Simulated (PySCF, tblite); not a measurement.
# C₇H₁₁As: geometry, infrared bands and NMR shifts

Aim: predict the infrared bands and NMR shifts of C₇H₁₁As (`C#C[C@@H]1CCC[AsH]C1`).

Programs: tblite 0.8.0 and PySCF 2.14.0, with density-fitted response routines of our own. Each step states its level of theory. These are calculated values for one molecule in the gas phase, unless marked as measured. Atoms are numbered from 0 throughout.

### Step 1. The molecule as given

19 atoms, charge 0, multiplicity 1; geometry from: force field or distance geometry start.

Bonds of the start (Å): C0–C1 1.22, C1–C2 1.45, C2–C3 1.47, C3–C4 1.44, C4–C5 1.47, C5–As6 1.97, As6–C7 2.00, C7–C2 1.48, C0–H8 1.07, C2–H9 1.10, C3–H10 1.11, C3–H11 1.13, C4–H12 1.14, C4–H13 1.14, C5–H14 1.12, C5–H15 1.12, As6–H16 1.59, C7–H17 1.11, C7–H18 1.09.

### Step 2. Relaxing the molecule with GFN2-xTB

Job settings and geometry (Å):

```
{"job": {"kind": "relax", "xc": "GFN2-xTB", "basis": "xTB"}, "charge": 0, "multiplicity": 1}
C      1.724900    -0.557700     2.404800
C      1.440100    -0.135600     1.290800
C      1.132000     0.383300    -0.030800
C     -0.076400     1.215400     0.057500
C     -1.407400     0.814200    -0.333200
C     -1.756500    -0.441500    -1.009800
As    -0.466100    -1.821800    -0.449700
C      1.169400    -0.785900    -0.936500
H      1.943900    -0.931000     3.388400
H      1.994700     1.016300    -0.300700
H      0.165500     2.179900    -0.427000
H     -0.134700     1.519200     1.143900
H     -2.113900     0.877900     0.556700
H     -1.837500     1.623700    -1.007900
H     -1.727000    -0.371900    -2.126500
H     -2.758600    -0.795700    -0.652100
H     -0.466200    -1.780000     1.141900
H      1.146400    -0.573200    -2.022900
H      2.017500    -1.426400    -0.694400
```

Launch:

```bash
$ OMP_NUM_THREADS=1 python probes_run.py task.json out
```

One launch serves the whole session: the jobs run in the order shown.

The log of the run:

```text
step      E/eV     max force
  0    -621.28891    4.979
  1    -621.69912    7.717
  2    -621.69274    6.454
  3    -622.05649    1.391
  4    -622.12919    0.820
  5    -622.21354    1.155
  6    -622.24828    0.625
  7    -622.27021    0.433
  8    -622.28804    0.481
  9    -622.30032    0.502
 10    -622.30736    0.255
 11    -622.31216    0.198
 12    -622.31758    0.277
 13    -622.32417    0.369
 14    -622.33165    0.294
 15    -622.34089    0.250
 16    -622.35405    0.317
 17    -622.37287    0.548
 18    -622.39670    0.600
 19    -622.42154    0.388
 20    -622.44521    0.363
 21    -622.47278    0.569
 22    -622.50728    0.863
 23    -622.53349    0.579
 24    -622.54365    0.461
 25    -622.56265    0.284
 26    -622.57105    0.261
 27    -622.58483    0.374
 28    -622.60053    0.533
 29    -622.62164    0.516
 30    -622.63971    0.393
 31    -622.65774    0.471
 32    -622.68024    0.386
 33    -622.70391    0.610
 34    -622.71946    0.693
 35    -622.74238    0.426
 36    -622.75732    0.242
 37    -622.76476    0.270
 38    -622.77382    0.372
 39    -622.78299    0.306
 40    -622.79011    0.196
 41    -622.79550    0.212
 42    -622.80078    0.258
 43    -622.80694    0.254
 44    -622.81316    0.227
 45    -622.81837    0.175
 46    -622.82198    0.129
 47    -622.82550    0.164
 48    -622.83006    0.153
 49    -622.83501    0.137
 50    -622.83873    0.127
 51    -622.84117    0.103
 52    -622.84295    0.094
 53    -622.84465    0.090
 54    -622.84637    0.088
 55    -622.84785    0.086
 56    -622.84927    0.084
 57    -622.85099    0.108
 58    -622.85312    0.127
 59    -622.85536    0.135
 60    -622.85746    0.128
 61    -622.85953    0.107
 62    -622.86174    0.197
 63    -622.86405    0.156
 64    -622.86613    0.177
 65    -622.86772    0.075
 66    -622.86886    0.069
 67    -622.86981    0.074
 68    -622.87045    0.058
 69    -622.87090    0.063
 70    -622.87125    0.040
 71    -622.87158    0.038
 72    -622.87185    0.032
 73    -622.87204    0.032
 74    -622.87219    0.028
 75    -622.87234    0.026
 76    -622.87250    0.030
 77    -622.87266    0.032
 78    -622.87281    0.032
 79    -622.87297    0.026
 80    -622.87310    0.024
 81    -622.87320    0.020
 82    -622.87328    0.023
 83    -622.87339    0.027
 84    -622.87355    0.033
 85    -622.87375    0.036
 86    -622.87394    0.028
 87    -622.87408    0.025
 88    -622.87418    0.026
 89    -622.87428    0.021
 90    -622.87436    0.017
 91    -622.87441    0.013
 92    -622.87445    0.018
 93    -622.87448    0.018
 94    -622.87452    0.012
 95    -622.87454    0.012
 96    -622.87456    0.016
 97    -622.87458    0.017
 98    -622.87460    0.014
 99    -622.87462    0.009
```

Relaxation path: (not every step is listed) (the energy doesn't fall at every step)

```csv
step,energy from step 0 (eV),largest force (eV/Å)
0,0.0000,4.9789
1,-0.4102,7.7165
2,-0.4038,6.4541
3,-0.7676,1.3914
4,-0.8403,0.8204
5,-0.9246,1.1550
6,-0.9594,0.6247
7,-0.9813,0.4330
8,-0.9991,0.4810
16,-1.0651,0.3172
24,-1.2547,0.4610
32,-1.3913,0.3864
40,-1.5012,0.1958
48,-1.5412,0.1526
56,-1.5604,0.0838
64,-1.5772,0.1770
72,-1.5829,0.0321
80,-1.5842,0.0240
88,-1.5853,0.0258
94,-1.5856,0.0123
95,-1.5856,0.0121
96,-1.5856,0.0159
97,-1.5857,0.0173
98,-1.5857,0.0143
99,-1.5857,0.0093
```

Distances of close pairs at the start and the end, largest changes first:

```csv
bond,before (Å),after (Å),change (Å)
As6–H16,1.592,1.506,-0.086
C3–C4,1.444,1.526,+0.082
C2–C3,1.470,1.536,+0.066
C4–C5,1.468,1.522,+0.054
C2–C7,1.479,1.532,+0.052
C4–H12,1.138,1.094,-0.044
C4–H13,1.138,1.095,-0.043
C3–H11,1.130,1.094,-0.036
```

The next job starts from the end point, and lists it.

### Step 3. Harmonic vibrations with GFN2-xTB

Job settings and geometry (Å):

```
{"job": {"kind": "ir", "xc": "GFN2-xTB", "basis": "xTB"}, "charge": 0, "multiplicity": 1}
C      1.247591    -0.429120     2.526558
C      1.229674    -0.063490     1.386606
C      1.203302     0.377381     0.003687
C      0.027931     1.338620    -0.229425
C     -1.330382     0.717887     0.083700
C     -1.714468    -0.382375    -0.895351
As    -0.468527    -1.923469    -0.884967
C      1.177274    -0.821598    -0.949474
H      1.272070    -0.742705     3.527638
H      2.134279     0.937217    -0.175846
H      0.047346     1.670438    -1.272073
H      0.169651     2.216866     0.406767
H     -1.307960     0.314744     1.100787
H     -2.089266     1.507305     0.058253
H     -1.739514     0.019105    -1.915159
H     -2.723855    -0.740819    -0.669916
H     -0.469335    -2.062611     0.614472
H      1.284535    -0.459764    -1.979209
H      2.039850    -1.464362    -0.744509
```

The log of the run:

```text
mode    cm-1     km/mol
  1      96.1      0.29
  2     107.3      0.39
  3     167.3      0.06
  4     220.2      0.06
  5     252.8      4.09
  6     308.2      0.77
  7     331.4      1.63
  8     422.7      3.62
  9     470.5      5.37
 10     534.6     41.67
 11     546.0     27.54
 12     594.0      0.78
 13     658.6      6.08
 14     666.4     14.97
 15     671.4     11.13
 16     714.3     25.63
 17     805.0     23.83
 18     842.4      6.48
 19     843.7     32.51
 20     908.2      7.39
 21     930.4     10.65
 22     997.8     15.80
 23    1025.1      4.67
 24    1068.7      1.58
 25    1097.2      1.59
 26    1152.6      2.93
 27    1162.2      0.03
 28    1183.2      1.84
 29    1213.8      7.10
 30    1249.9      2.32
 31    1272.5      1.38
 32    1292.8      0.71
 33    1311.1      2.84
 34    1349.8      1.80
 35    1358.7      3.18
 36    1448.0      0.05
 37    1455.3      0.16
 38    1481.1      1.60
 39    1489.1      0.70
 40    1912.0    633.71
 41    2284.6      9.06
 42    2855.4     70.08
 43    2900.5     12.00
 44    2905.6     89.34
 45    2926.0     25.59
 46    2930.7     91.24
 47    2933.2     64.18
 48    2946.9     46.36
 49    2957.9     79.26
 50    2966.4     61.33
 51    3391.8      1.65
```

The strongest bands and the atoms that carry them (share of the mass-weighted mode):

```csv
cm⁻¹,km/mol,atoms
1912,633.7,H16 99 %
2855,70.1,H9 93 %
2906,89.3,"H14 57 %, H17 24 %"
2931,91.2,"H18 69 %, H13 12 %"
2933,64.2,"H15 45 %, H13 25 %"
2947,46.4,"H10 64 %, H11 15 %"
2958,79.3,"H12 70 %, H10 15 %"
2966,61.3,"H11 77 %, H10 12 %"
```

### Step 4. Nuclear shieldings: PBE0/pcSseg-1

Same as in step 3 but for these lines:

```diff
@@ -1,2 +1,2 @@
-{"job": {"kind": "ir", "xc": "GFN2-xTB", "basis": "xTB"}, "charge": 0, "multiplicity": 1}
+{"job": {"kind": "nmr", "xc": "PBE0", "basis": "pcSseg-1"}, "charge": 0, "multiplicity": 1}
 C      1.247591    -0.429120     2.526558
```

Level: GIAO PBE0/pcSseg-1 NMR shielding, non-relativistic, gas phase.

The log of the run:

```text
coarse grid: 70784 points
cycle   1  E = -2508.2282466830  dE =  1.295e-01  |g| = 7.967e-01  |ddm| = 4.172e+00
cycle   2  E = -2508.2196241551  dE =  8.623e-03  |g| = 6.829e-01  |ddm| = 1.029e+00
cycle   3  E = -2508.2882854366  dE = -6.866e-02  |g| = 1.515e-01  |ddm| = 6.517e-01
cycle   4  E = -2508.2930134428  dE = -4.728e-03  |g| = 5.998e-02  |ddm| = 1.938e-01
cycle   5  E = -2508.2937779024  dE = -7.645e-04  |g| = 2.303e-02  |ddm| = 5.989e-02
cycle   6  E = -2508.2939081640  dE = -1.303e-04  |g| = 4.269e-03  |ddm| = 1.885e-02
cycle   7  E = -2508.2939125652  dE = -4.401e-06  |g| = 7.927e-04  |ddm| = 5.533e-03
final grid: 150624 points
cycle   8  E = -2508.2940627996  dE = -1.343e-07  |g| = 9.010e-04  |ddm| = 4.752e-03
cycle   9  E = -2508.2940626648  dE =  1.349e-07  |g| = 1.208e-03  |ddm| = 2.377e-03
cycle  10  E = -2508.2940629946  dE = -3.298e-07  |g| = 2.453e-04  |ddm| = 1.238e-03
cycle  11  E = -2508.2940630100  dE = -1.541e-08  |g| = 3.430e-05  |ddm| = 2.127e-04
cycle  12  E = -2508.2940630102  dE = -2.528e-10  |g| = 9.545e-06  |ddm| = 4.063e-05
converged SCF energy = -2508.2940630102

GIAO shielding tensors (ppm)
atom      isotropic    diamagn.    paramagn.     s11        s22        s33       span
  0 C      106.764     258.183    -151.419     35.409     39.846    245.038    209.629
  1 C       94.817     265.469    -170.652     -9.616      1.623    292.442    302.058
  2 C      156.274     241.029     -84.755    147.236    152.404    169.181     21.945
  3 C      150.423     245.663     -95.240    144.201    148.208    158.860     14.659
  4 C      158.461     245.541     -87.080    146.551    161.366    167.466     20.915
  5 C      162.930     246.541     -83.611    152.229    166.694    169.867     17.637
  6 As    1571.401    2872.957   -1301.556   1479.107   1548.724   1686.371    207.264
  7 C      158.978     245.954     -86.975    146.622    159.008    171.305     24.683
  8 H       29.961      34.518      -4.557     24.532     24.759     40.592     16.060
  9 H       28.405      27.861       0.544     24.043     25.715     35.458     11.415
 10 H       30.290      30.699      -0.409     27.089     27.845     35.936      8.847
 11 H       29.792      29.640       0.153     24.944     27.715     36.718     11.774
 12 H       29.216      30.160      -0.944     25.982     28.671     32.995      7.014
 13 H       29.770      29.110       0.660     23.875     27.642     37.793     13.918
 14 H       30.420      29.471       0.950     25.914     28.356     36.991     11.077
 15 H       30.081      28.881       1.200     24.450     27.714     38.080     13.630
 16 H       27.287      28.963      -1.676     21.188     24.481     36.192     15.004
 17 H       30.001      29.733       0.268     25.349     28.087     36.568     11.219
 18 H       29.968      28.774       1.194     24.500     27.925     37.478     12.978
```

Run time: 36 s. Hardware: 1 thread of Intel Xeon 6975P-C, shared host; peak memory 0.96 GiB.

Shifts follow as δ = σ(reference) − σ, with reference shieldings (ppm) from runs at the same level and on the same kind of geometry: 1H TMS 31.72, 13C TMS 186.9, 75As AsH3 1989. The references are single molecules in the gas phase. Shifts against hydride references such as AlH4− lie on their own scale.

```csv
atoms,environment,σ (ppm),δ (ppm)
C1,alkyne carbon,94.8,92.1
C0,terminal alkyne carbon,106.8,80.2
C3,sp3 CH2 in a ring,150.4,36.5
C2,propargylic sp3 CH,156.3,30.7
C4,sp3 CH2 in a ring,158.5,28.5
C7,sp3 CH2 bonded to As,159.0,27.9
C5,sp3 CH2 bonded to As,162.9,24.0
H16,"hydrogen on an arsenic bonded to 2 C, in a 6-membered ring",27.29,4.43
H9,hydrogen on a propargylic sp3 CH,28.41,3.31
H12,hydrogen on an sp3 CH2 in a ring,29.22,2.50
H13,hydrogen on an sp3 CH2 in a ring,29.77,1.95
H11,hydrogen on an sp3 CH2 in a ring,29.79,1.92
H8,hydrogen on a terminal alkyne carbon,29.96,1.76
H18,hydrogen on an sp3 CH2 bonded to As,29.97,1.75
H17,hydrogen on an sp3 CH2 bonded to As,30.00,1.72
H15,hydrogen on an sp3 CH2 bonded to As,30.08,1.64
H10,hydrogen on an sp3 CH2 in a ring,30.29,1.43
H14,hydrogen on an sp3 CH2 bonded to As,30.42,1.30
As6,"arsenic bonded to 2 C, H, in a 6-membered ring",1571,417
```

Charges from the same density, by scheme (e):

```csv
atoms,Mulliken,IAO,Hirshfeld,ESP fit
C0,-0.42,-0.26,-0.12,-0.59
C1,0.32,-0.03,-0.03,0.16
C2,-0.27,-0.12,-0.01,-0.09
C3,-0.15,-0.25,-0.07,0.02
C4,-0.21,-0.25,-0.08,-0.12
C5,-0.36,-0.44,-0.12,0.00
As6,0.09,0.34,0.15,-0.31
C7,-0.30,-0.43,-0.12,0.06
```

Mayer bond orders: C0–C1 2.55, C1–C2 0.95, C2–C3 1.03, C3–C4 1.04, C4–C5 1.01, C5–As6 1.00, As6–C7 1.00, C7–C2 1.01.

Ring of atoms C2, C3, C4, C5, As6, C7: NICS(0) -1.9, NICS(1) -1.9, NICS(1)zz 4.6 ppm (means of both faces).

### Step 5. What came out

```
                                 quantity                                                                 value
strongest single infrared mode (GFN2-xTB)                                                 1912 cm⁻¹, 634 km/mol
             zero-point energy (GFN2-xTB)                                                         96.7 kcal/mol
   13C shifts against TMS (PBE0/pcSseg-1)                          92.1, 80.2, 36.5, 30.7, 28.5, 27.9, 24.0 ppm
    1H shifts against TMS (PBE0/pcSseg-1)  4.43, 3.31, 2.50, 1.95, 1.92, 1.76, 1.75, 1.72, 1.64, 1.43, 1.30 ppm
 75As shifts against AsH3 (PBE0/pcSseg-1)                                                               417 ppm
```

Over 99 steps the energy fell by 1.586 eV; of the close pairs, As6–H16 changed most, 1.592 to 1.506 Å. No mode is imaginary among the 51: a minimum at this level. The strongest single mode, at 1912 cm⁻¹, moves mainly H16. Unscaled tight-binding wavenumbers are off by several per cent, some by more. Its intensities can rank the bands wrongly. At PBE0/pcSseg-1: The largest span, 302 ppm, is at C1, where the paramagnetic term is -171 ppm. Spin-orbit coupling is left out, which matters for shieldings and couplings at and beside the heavy atoms.
